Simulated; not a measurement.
# Be3Cd: a trial structure relaxed, part 2 of 2

The task: take a trial cell of Be3Cd to zero force and stress.

DFT PBE, scalar-relativistic, plane waves, PAW. Earlier steps stand in the parts before.

## 4. Full relaxation

The end of the coarse run is made exact in the group found at a tolerance of 0.06 Å and reduced to its primitive cell.

Input file input.yaml:

```yaml
crystal:
  lattice:
    - [0.0, 2.8472962628, 2.8472962628]
    - [2.8472962628, 0.0, 2.8472962628]
    - [2.8472962628, 2.8472962628, 0.0]
  atoms:
    - { symbol: Be, position: [0.25, 0.25, 0.25] }
    - { symbol: Be, position: [0.75, 0.75, 0.75] }
    - { symbol: Be, position: [0.5, 0.5, 0.5] }
    - { symbol: Cd, position: [0.0, 0.0, 0.0] }
basis:
  ecutwfc: 420
kpoints:
  mp_grid: { grid: [14, 14, 14] }
hamiltonian:
  xc: pbe
scf:
  occupations: { method: gaussian, width: 0.1 }
output:
  forces: true
  stress: true
  eigenvalues: true
relax:
  adjacent_minimum: "off"
  f_tol: 0.01
  max_steps: 80
  cell: { stress_tol: 0.05 }
```

Command:

```sh
$ dft run input.yaml --threads 1 --pin off --max-ram 2048MiB --backend cpu --events-out ev --progress --plain --runs-dir out
```

Output (excerpt; [...] marks lines left out):

```text
Warning: RAYON_NUM_THREADS=1 ignored (pool sized by the plan → 1); use --threads N
[...]
Pseudopotentials: kind: paw
Pseudopotential: Be, paw, valence charge 2, recommended cutoff 420 eV (normal), Be.paw
Pseudopotential: Cd, paw, valence charge 20, recommended cutoff 420 eV (normal), Cd.paw
Functional definition: PBE
[...]
Crystal: 4 atoms, lattice volume = 46.167 Å³
Basis set: ecut = 420 eV, 893 PW (Γ), exchange–correlation on 54×54×54 points (8 copies of the dense FFT grid, shifted against one another)
Bands: 17, of which v1, the nominal top of the filled ones, is band 13 counted from 1 (12 counted from 0)
Symmetry: 48 space group operations
Space group: Fm-3m (ITA 225), of the structure as read, at distance tolerance 3.6e-5 Å
k-points: 104 of 2744
[...]
SCF iter   1: F=—  HF=-8530.616560 eV  |F-HF|=—  |Δ(HF+E_count)|=         —  Δρ=2.29e-3  dr2=4.68e-3  ethr=1.77e-3  ⟨swp⟩=5.1  Hψ=8134  notcnv=0
[...]
  P = ⅓ Tr σ = -0.0307 GPa (-0.307 kbar)
--- Band table (eV; the first three rows and the last of 104) ---
  k-point 0: bands = ["-92.2632", "-53.2995", "-53.2995", "-53.2995", "0.7848", "1.4394", "1.4394", "1.4394", "1.8449", "1.8449", "12.6323", "12.6323", "12.6323", "13.2766", "13.2766", "13.2766", "15.4882"]
[...]
--- Relaxed structure (2 steps of the walk, 2 accepted, 1 SCFs on fresh bases) ---
  F+E_penalty+E_count = -8530.61543853 eV   max|allowed force component| = 1.561e-17 eV/Å   (the final SCF, on the basis selected at the relaxed cell)
  cell:  # Å, volume = 46.3992 Å³
    - [-4.6176809048116287e-35, 2.8520691123309807, 2.8520691123309807]
    - [2.8520691123309807, -1.9107645123358464e-35, 2.8520691123309807]
    - [2.8520691123309807, 2.8520691123309807, -1.5923037602798717e-36]
  atoms:
    - { symbol: Be, position: [0.25, 0.25, 0.25] }
    - { symbol: Be, position: [0.7499999999999999, 0.7499999999999999, 0.7499999999999999] }
    - { symbol: Be, position: [0.5, 0.5, 0.5] }
    - { symbol: Cd, position: [-7.222049485697992e-36, 5.5486477755972375e-36, 1.9640451650129902e-35] }
```

Run time: 15 s. Hardware: 1 thread of Arm Neoverse V1, shared host; peak memory 0.36 GiB.

Relaxation path:

| step | energy from step 1 (eV/cell) | largest force component (eV/Å) | pressure (GPa) | volume (Å³) |
| --- | --- | --- | --- | --- |
| 1 | 0.0000 | 0.0000 | 0.45 | 46.17 |
| 2 | -0.0002 | 0.0000 | -0.03 | 46.40 |
| 3 | -0.0003 | 0.0000 | -0.03 | 46.40 |

Step 1 is the start. Step 3 repeats the geometry before it on a plane-wave basis chosen anew for that cell, so its energy need not be comparable with the rows above.

Lengths and angles in the start's conventional setting:

|  | before | after | change |
| --- | --- | --- | --- |
| a (Å) | 5.695 | 5.704 | +0.2 % |
| b (Å) | 5.695 | 5.704 | +0.2 % |
| c (Å) | 5.695 | 5.704 | +0.2 % |
| volume (Å³/atom) | 11.54 | 11.60 | +0.5 % |
| shortest distance (Å) | 2.466 | 2.470 | +0.2 % |
| space group (0.01 Å) | Fm-3m | Fm-3m | same |

The run keeps the 48 symmetry operations of the start, so it could not have lowered the symmetry.

## 5. Summary of results

This closing draws on all 2 parts. Changes of volume or cell count from the first structure of part 1.

```
                              quantity                                                                      value
symmetry at the end (tolerance 0.05 Å)                                                space group Fm-3m (No. 225)
                     conventional cell  a = 5.704 Å, b = 5.704 Å, c = 5.704 Å, α = 90.00°, β = 90.00°, γ = 90.00°
                                volume                                                              11.60 Å³/atom
              energy over the elements                                                              +0.53 eV/atom
                       gap on the mesh                                                               none (metal)
```

**Reading.** The space group Fm-3m (No. 225) is kept, and the volume per atom shrinks by 14.8 % from the first guess. The formation energy is positive, so the separate elements lie lower. No finished test with a distortion of lower symmetry is shown, so the end may be a saddle point.
